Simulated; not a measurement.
# Hf3SnSe8: further runs on a relaxed guess

This session takes a relaxed cell of Hf3SnSe8 and sets out to compute bands, density of states and charges, tighten the relaxation and test it by its phonons.

Method: DFT PBE, scalar-relativistic, plane waves, PAW.

## Step 1: The structure to begin with

It takes space group P2/m (No. 10, monoclinic). The conventional cell has a = 6.624 Å, b = 3.783 Å, c = 14.179 Å, α = 90.00°, β = 90.67°, γ = 90.00°. Around Hf (site symmetry 2/m) lie 6 Se at 2.69 to 2.70 Å. Hf (site symmetry 2/m) is surrounded by 6 Se at 2.69 to 2.71 Å. Sn (site symmetry 2/m) has 6 Se at 2.72 to 2.78 Å as nearest neighbours. Around Se (site symmetry m) lie 3 Hf at 2.69 to 2.70 Å. Se (site symmetry m) has 2 Hf at 2.69 Å and 1 Sn at 2.78 Å as nearest neighbours. Se (site symmetry m) has 1 Hf at 2.71 Å and 2 Sn at 2.72 Å as nearest neighbours.

Structure file:

```cif
data_structure
_symmetry_space_group_name_H-M 'P 1'
_symmetry_Int_Tables_number 1
_cell_length_a 6.6237
_cell_length_b 3.7831
_cell_length_c 14.1785
_cell_angle_alpha 90.000
_cell_angle_beta 90.667
_cell_angle_gamma 90.000
_cell_volume 355.26
loop_
_atom_site_label
_atom_site_type_symbol
_atom_site_fract_x
_atom_site_fract_y
_atom_site_fract_z
_atom_site_occupancy
Hf1 Hf 0.00000 0.00000 0.00000 1
Hf2 Hf 0.00000 0.00000 0.50000 1
Hf3 Hf 0.50000 0.50000 0.00000 1
Sn1 Sn 0.50000 0.50000 0.50000 1
Se1 Se 0.17015 0.50000 0.11028 1
Se2 Se 0.15950 0.50000 0.61313 1
Se3 Se 0.67028 0.00000 0.11020 1
Se4 Se 0.67348 0.00000 0.61300 1
Se5 Se 0.32652 0.00000 0.38700 1
Se6 Se 0.32972 0.00000 0.88980 1
Se7 Se 0.84050 0.50000 0.38687 1
Se8 Se 0.82985 0.50000 0.88972 1
```

It is the end of an earlier relaxation with the same method, from a generated guess; it is a trial structure. At a tolerance of 0.05 Å it has space group P2/m (No. 10); it has 29.61 Å³/atom, an uncorrected energy of -1.06 eV/atom over the elements.

## Step 2: Bands, states and charges

input.yaml

```yaml
crystal:
  lattice:
    - [6.62373015, 0.0, -0.0058630992]
    - [0.0, 3.783092073, 0.0]
    - [-0.1525296786, 0.0, 14.1776961948]
  atoms:
    - { symbol: Hf, position: [0.0, 0.0, 0.0] }
    - { symbol: Hf, position: [0.0, 0.0, 0.5] }
    - { symbol: Hf, position: [0.5, 0.5, 0.0] }
    - { symbol: Sn, position: [0.5, 0.5, 0.5] }
    - { symbol: Se, position: [0.1701487871, 0.5, 0.1102818738] }
    - { symbol: Se, position: [0.1595042793, 0.5, 0.6131310449] }
    - { symbol: Se, position: [0.6702798005, 0.0, 0.1101976184] }
    - { symbol: Se, position: [0.6734796498, 0.0, 0.6129989699] }
    - { symbol: Se, position: [0.3265203502, 0.0, 0.3870010301] }
    - { symbol: Se, position: [0.3297201995, 0.0, 0.8898023816] }
    - { symbol: Se, position: [0.8404957207, 0.5, 0.3868689551] }
    - { symbol: Se, position: [0.8298512129, 0.5, 0.8897181262] }
basis:
  ecutwfc: 420
kpoints:
  mp_grid: { grid: [6, 10, 4] }
  band_path:
    path:
      - [0.0, 0.0, 0.0]
      - [0.0, 0.5, 0.0]
      - [0.0, 0.5, 0.5]
      - [0.0, 0.0, 0.5]
      - [0.0, 0.0, 0.0]
      - [-0.5, 0.0, 0.5]
      - [-0.5, 0.5, 0.5]
      - [0.0, 0.5, 0.0]
      - [-0.5, 0.5, 0.0]
      - [-0.5, 0.0, 0.0]
      - [0.0, 0.0, 0.0]
    npoints: 10
hamiltonian:
  xc: pbe
scf:
  occupations: { method: gaussian, width: 0.1 }
  n_extra_bands: 30
output:
  forces: true
  stress: true
  eigenvalues: true
  populations: true
  dos: { projected: true, de: 0.02, nscf_kmesh: { grid: [8, 12, 5] } }
  bader: false
  write_density: true
  write_potential: true
  elf: true
  volumetric_format: npy
```

On the command line:

```
$ dft run input.yaml --threads 4 --pin off --max-ram 8192MiB --backend cpu --events-out ev --progress --plain --runs-dir out
```

Log:

```text
Warning: RAYON_NUM_THREADS=4 ignored (pool sized by the plan → 4); use --threads N
scf.n_extra_bands = 30 over 110 filled bands (N_el = 220.0): the run solves 140 bands
Engine: dft, x86_64-unknown-linux-gnu
Pseudopotentials: kind: paw
Pseudopotential: Hf, paw, valence charge 26, recommended cutoff 420 eV (normal), Hf.paw
Pseudopotential: Sn, paw, valence charge 14, recommended cutoff 420 eV (normal), Sn.paw
Pseudopotential: Se, paw, valence charge 16, recommended cutoff 420 eV (normal), Se.paw
Functional definition: PBE
  parameter kappa = 0.804
  parameter beta = 0.06672455060314922
  exchange = pbe_x(kappa = kappa, mu = beta*pi^2/3)
  correlation = pbe_c(beta = beta)
Crystal: 12 atoms, lattice volume = 355.264 Å³
Basis set: ecut = 420 eV, 6945 PW (Γ), exchange–correlation on 90×54×192 points (8 copies of the dense FFT grid, shifted against one another)
Bands: 140, of which v1, the nominal top of the filled ones, is band 110 counted from 1 (109 counted from 0)
Symmetry: 4 space group operations
Space group: P2/m (ITA 10), of the structure as read, at distance tolerance 7.1e-5 Å
k-points: 84 of 240
Non-local potential: Hf, projectors of the file, l = 0: 3, l = 1: 2, l = 2: 2, l = 3: 3
Non-local potential: Sn, projectors of the file, l = 0: 2, l = 1: 2, l = 2: 2, l = 3: 2
Non-local potential: Se, projectors of the file, l = 0: 2, l = 1: 2, l = 2: 3, l = 3: 1
PAW form: soft (Blöchl's): semilocal exchange-correlation on the pseudo side does not see the compensation charge
PAW one-centre angular grid: Hf, 590 points (default); XC on 64 Gauss nodes
PAW one-centre angular grid: Sn, 590 points (default); XC on 64 Gauss nodes
PAW one-centre angular grid: Se, 590 points (default); XC on 64 Gauss nodes
Initial density: superposition of atomic densities (neutral atoms: chi_scale 0, normalization atom), corrected by the library's trained network
Initial wavefunctions: pseudopotential atomic-orbital guess
Functional: x = pbe(κ = 0.804, μ = 0.2195149727645171), c = pbe(β = 0.06672455060314922)
SCF iter   1: F=—  HF=-96953.713309 eV  |F-HF|=—  |Δ(HF+E_count)|=         —  Δρ=2.03e-3  dr2=3.12e-2  ethr=1.77e-3  ⟨swp⟩=5.1  Hψ=39462  notcnv=0  defer=714
preconditioner: auto → LDOS  [metal: Δε(μ)=0.003 eV  Ē_g=13.933 eV  σ=0.100 eV  W_gap=0.02  n_scr=92 (ndim 8)  ℏωp=21.2 eV  f_vac=0.228  D(μ)=1.67/eV (n_scr^D=4)  β→1.0]
SCF iter   2: F=—  HF=-96953.735074 eV  |F-HF|=—  |Δ(HF+E_count)|=   2.18e-2  Δρ=2.68e-3  dr2=1.29e-1  ethr=1.42e-5  ⟨swp⟩=2.0  Hψ=19032  notcnv=0  defer=1713
SCF iter   3: F=—  HF=-96953.712530 eV  |F-HF|=—  |Δ(HF+E_count)|=   2.25e-2  Δρ=9.98e-4  dr2=1.41e-2  ethr=1.42e-5  ⟨swp⟩=2.1  Hψ=15226  notcnv=0  defer=1713
SCF iter   4: F=—  HF=-96953.709996 eV  |F-HF|=—  |Δ(HF+E_count)|=   2.53e-3  Δρ=3.46e-4  dr2=1.62e-3  ethr=6.41e-6  ⟨swp⟩=2.0  Hψ=12785  notcnv=0  defer=1713
SCF iter   5: F=—  HF=-96953.709695 eV  |F-HF|=—  |Δ(HF+E_count)|=   3.00e-4  Δρ=7.46e-5  dr2=3.89e-5  ethr=7.35e-7  ⟨swp⟩=2.0  Hψ=13462  notcnv=0  defer=1713
SCF iter   6: F=—  HF=-96953.709631 eV  |F-HF|=—  |Δ(HF+E_count)|=   6.45e-5  Δρ=2.28e-5  dr2=2.28e-6  ethr=1.77e-8  ⟨swp⟩=2.0  Hψ=15690  notcnv=0  defer=994
SCF iter   7: F=—  HF=-96953.709632 eV  |F-HF|=—  |Δ(HF+E_count)|=   1.31e-6  Δρ=8.66e-6  dr2=1.06e-6  ethr=1.04e-9  ⟨swp⟩=2.0  Hψ=17961  notcnv=0  defer=994
SCF iter   8: F=—  HF=-96953.709632 eV  |F-HF|=—  |Δ(HF+E_count)|=   6.15e-8  Δρ=3.80e-6  dr2=1.56e-7  ethr=4.80e-10  ⟨swp⟩=2.0  Hψ=12057  notcnv=0  defer=994
SCF iter   9: F=-96953.709632 eV  HF=-96953.709632 eV  |F-HF|=7.60e-9  |Δ(HF+E_count)|=   9.14e-9  Δρ=1.52e-6  dr2=9.35e-9  ethr=4.55e-11  ⟨swp⟩=14.2  Hψ=83568  notcnv=0
SCF 1 converged in 9 iterations: F = -96953.709632 eV  dr2 = 9.35e-9
NSCF: frozen V_eff on 101 k-points
NSCF: frozen V_eff on 147 k-points
SCF converged after 9 iterations
Free energy (F): -96953.709632 eV
Harris-Foulkes:  -96953.709632 eV  (|F-HF|=7.60e-9)
Internal energy: -96953.700901 eV  (E = F + TS)
E sigma→0 (E₀):  -96953.705267 eV
Entropy (-TS):   -0.008731 eV (-0.728 meV/atom)
Fermi energy:    7.639763 eV
--- Per-component energies (eV) ---
  E_band       = -4047.127021
  E_kinetic    = 2392.374330
  E_local      = -50862.329035  (includes V_loc(G=0)·N_el)
  E_nonlocal   = -8532.264642
  E_hartree    = 24479.150817
  E_xc         = -2112.418665
  E_vxc        = -1674.897559  (∫ρ·V_xc dr)
  E_paw        = -40207.688441  (= ΣΔE_a)
  E_vpaw       = 5671.691212  (= ΣTr[D̂ρ^β])
  E_aug_tail   = -0.004732  (compensation charges beyond the density's cutoff)
  E_ewald      = -22110.520534
  E_smearing   = -0.008731  (= −TS)
  E_closure    = 0.000000  (closes the sum)
  Σ components = -96953.709632   (vs F -96953.709632, Δ=0.00e0)
--- Forces (eV/Å), atoms counted from 1 ---
  atom   1  Hf     0.00000000     0.00000000     0.00000000
  atom   2  Hf     0.00000000     0.00000000     0.00000000
  atom   3  Hf     0.00000000     0.00000000    -0.00000000
  atom   4  Sn     0.00000000     0.00000000     0.00000000
  atom   5  Se     0.00003757     0.00000000     0.00276527
  atom   6  Se     0.00047319    -0.00000000     0.00175525
  atom   7  Se     0.00002038     0.00000000     0.00257797
  atom   8  Se    -0.00059992    -0.00000000     0.00134362
  atom   9  Se     0.00059992     0.00000000    -0.00134362
  atom  10  Se    -0.00002038    -0.00000000    -0.00257797
  atom  11  Se    -0.00047319     0.00000000    -0.00175525
  atom  12  Se    -0.00003757    -0.00000000    -0.00276527
  max |Σ_I F_I| component: 4.34e-19 eV/Å
--- Stress (GPa, compression-positive) ---
        0.010683       0.000000      -0.000963
        0.000000       0.001452       0.000000
       -0.000963       0.000000       0.017911
  P = ⅓ Tr σ = 0.0100 GPa (0.100 kbar)
--- Band table (eV; the first three rows and the last of 84) ---
  k-point 0: bands = ["-54.9468", "-54.9427", "-54.6987", "-39.2830", "-39.2829", "-39.2813", "-39.2811", "-39.2052", "-39.2052", "-39.1962", "-39.1962", "-39.1785", "-39.1784", "-39.1437", "-39.1436", "-39.1433", "-39.1432", "-39.1370", "-39.1369", "-39.1366", "-39.1365", "-39.1364", "-39.1360", "-39.1360", "-39.1358", "-39.1330", "-39.1330", "-39.1294", "-39.1293", "-39.1290", "-39.1290", "-39.1252", "-39.1252", "-38.9896", "-38.9895", "-38.9722", "-38.9722", "-38.9606", "-38.9605", "-38.9156", "-38.9153", "-38.9085", "-38.9082", "-23.6299", "-23.5835", "-23.5596", "-23.5413", "-23.5189", "-23.5165", "-23.3651", "-23.3049", "-23.2767", "-13.8279", "-13.7828", "-13.7661", "-13.7519", "-13.7474", "-5.7382", "-5.5099", "-5.0230", "-4.9830", "-4.9213", "-4.9143", "-4.9039", "-4.9010", "-4.8972", "-4.8944", "-4.8940", "-4.8922", "-4.8906", "-4.8884", "-4.8848", "-4.8834", "-4.7880", "-4.7217", "-4.6656", "-4.6547", "-4.6438", "-4.6392", "-4.6231", "-4.5381", "-4.4926", "-4.3287", "-4.2446", "-4.1508", "-4.1025", "0.8927", "2.8017", "3.3002", "3.6635", "3.7350", "4.3482", "5.1342", "5.2000", "5.2108", "5.3086", "5.3594", "5.3867", "5.6401", "5.8246", "6.0846", "6.2191", "6.5233", "6.8381", "6.9070", "7.0950", "7.5814", "7.6044", "7.6419", "7.6716", "8.0310", "8.3654", "8.9837", "9.1066", "9.1852", "9.5981", "10.4333", "10.8035", "10.8274", "10.8767", "11.0625", "11.9139", "12.0245", "12.6014", "12.6137", "12.6242", "12.7346", "12.8374", "12.9077", "13.0042", "13.1027", "13.1531", "13.3651", "13.8347", "14.2875", "14.3513", "14.8213", "14.9297", "16.0858", "16.5281"]
[... 3 lines left out ...]
--- Löwdin populations: 12 sites ---
  site symbol       q [e]
     0     Hf     25.2490
     1     Hf     25.2012
     2     Hf     25.2487
     3     Sn     13.3408
     4     Se     16.2993
     5     Se     16.3198
     6     Se     16.2948
     7     Se     16.2782
     8     Se     16.2782
     9     Se     16.2948
    10     Se     16.3198
    11     Se     16.2993
  spilling = 0.002619 (of n_electrons = 220.000000)
```

Wall time 3.7 min (4 threads of Intel Xeon at 2.70GHz, shared host); peak memory 4.8 GiB.

Site by site:

```
atom  Löwdin electrons
 Hf1             25.25
 Hf2             25.20
 Hf3             25.25
 Sn4             13.34
 Se5             16.30
 Se6             16.32
 Se7             16.29
 Se8             16.28
 Se9             16.28
Se10             16.29
Se11             16.32
Se12             16.30
```

The Löwdin counts miss 0.58 of the 220 electrons, which the atomic orbitals do not span, so they are no charges.

From bands.tsv, the levels nearest the Fermi level at the path's corners, in eV from the Fermi level:

| point | band 107 | band 108 | band 109 | band 110 | band 111 | band 112 | band 113 | band 114 |
| --- | --- | --- | --- | --- | --- | --- | --- | --- |
| Γ | -0.06 | -0.04 | 0.00 | 0.03 | 0.39 | 0.73 | 1.34 | 1.47 |
| Z | -1.48 | -1.42 | -1.38 | -0.79 | 1.65 | 2.02 | 2.02 | 2.05 |
| D | -1.47 | -1.47 | -1.35 | -0.79 | 1.65 | 2.01 | 2.02 | 2.05 |
| B | -0.05 | -0.05 | 0.01 | 0.02 | 0.45 | 0.71 | 1.35 | 1.47 |
| Γ | -0.06 | -0.04 | 0.00 | 0.03 | 0.39 | 0.73 | 1.34 | 1.47 |
| A | -0.77 | -0.63 | -0.55 | -0.11 | 1.07 | 1.07 | 1.34 | 1.91 |
| E | -1.21 | -1.20 | -1.11 | -0.90 | -0.33 | 0.72 | 0.73 | 1.88 |
| Z | -1.48 | -1.42 | -1.38 | -0.79 | 1.65 | 2.02 | 2.02 | 2.05 |
| C2 | -1.21 | -1.20 | -1.09 | -0.91 | -0.33 | 0.72 | 0.72 | 1.87 |
| Y2 | -0.74 | -0.63 | -0.49 | -0.11 | 1.07 | 1.09 | 1.34 | 1.92 |
| Γ | -0.06 | -0.04 | 0.00 | 0.03 | 0.39 | 0.73 | 1.34 | 1.47 |

Counts of states by energy window (eV from the Fermi level), total and by projection:

```csv
from,to,total,Hf 5d,Sn 5p,Se 4p
-7,-6,1.59,0.05,0.00,0.50
-6,-5,0.00,0.00,0.00,0.00
-5,-4,3.63,0.57,0.19,2.23
-4,-3,9.91,1.38,0.69,6.84
-3,-2,13.87,3.27,0.42,9.65
-2,-1,11.66,1.26,0.15,9.74
-1,0,6.98,0.37,0.05,6.36
0,1,1.33,0.58,0.02,0.46
1,2,5.30,3.54,0.02,1.20
2,3,7.78,5.53,0.08,1.74
3,4,6.01,4.41,0.24,0.84
4,5,10.14,3.62,1.80,2.79
5,6,9.06,2.51,1.25,2.44
```

A further 172 or so states lie below the table's range.

Density in a lattice plane of the grid's cell (edges 6.62 and 14.18 Å, at 0.500 of the third edge), which holds Hf and Sn and Se.

Values in e/Å³, 12 rows by 6 columns:
```
 0.33  0.04  0.11  0.22  0.48 11.38
 0.13  0.01  0.03  0.02  0.18  1.10
 0.01  0.02  0.01  0.00  0.01  0.02
 0.17  1.33  0.16  0.02  0.03  0.02
 0.38  9.73  0.37  0.25  0.11  0.04
 0.14  0.13  0.34 15.20  0.34  0.13
 0.38  0.04  0.11  0.25  0.37  9.73
 0.17  0.02  0.03  0.02  0.16  1.33
 0.01  0.02  0.01  0.00  0.01  0.02
 0.13  1.10  0.18  0.02  0.03  0.01
 0.33 11.38  0.48  0.22  0.11  0.04
 0.13  0.14  0.41 34.00  0.41  0.14
```
Columns run along the first of these edges and rows up along the second, over one cell in 6 and 12 even steps from the bottom left corner. Atoms in the plane (fractional): Hf at (0.50, 0.00), Sn at (0.50, 0.50), Se at (0.17, 0.11), Se at (0.16, 0.61), Se at (0.84, 0.39), Se at (0.83, 0.89).

ELF in the same plane.

Ten even steps from ' ' (0.00) to '@' (0.85):
```
**..  ..  ==##==++%%%%%%
%%::  ......  --@@##..##
%%..          --@@@@%%@@
==              ++@@@@%%
    ::              ..  
++@@@@@@**              
%%@@%%@@%%..          ::
%%##::%%%%--::::..    --
##%%%%%%++--::--::    ::
--====::::..  ..::::====
##::    ::--::--++%%%%%%
%%--    ..::::--%%%%::##
%%::          ..%%@@%%@@
++              **@@@@@@
    ..              ::  
==%%@@@@++              
%%@@%%@@@@--          ..
%%##..##@@--  ......  ::
**%%%%%%++==##==  ..  ..
::==++--..@@@@@@..--++==
```
Columns run along the first of these edges and rows up along the second, over one cell in 12 and 20 even steps from the bottom left corner. Atoms in the plane (fractional): Hf at (0.50, 0.00), Sn at (0.50, 0.50), Se at (0.17, 0.11), Se at (0.16, 0.61), Se at (0.84, 0.39), Se at (0.83, 0.89).

Both are smooth fields of the valence electrons: close to the nuclei they are not physical.

The highest ELF values outside the cores: 0.88 beside Se, off the lines to its neighbours, 0.9 Å from Se; 0.84 on the Se–Hf line, 0.9 Å from Se; 0.84 in the shell around Se, 0.9 Å from Se.

(Continued in part 2 of 3.)
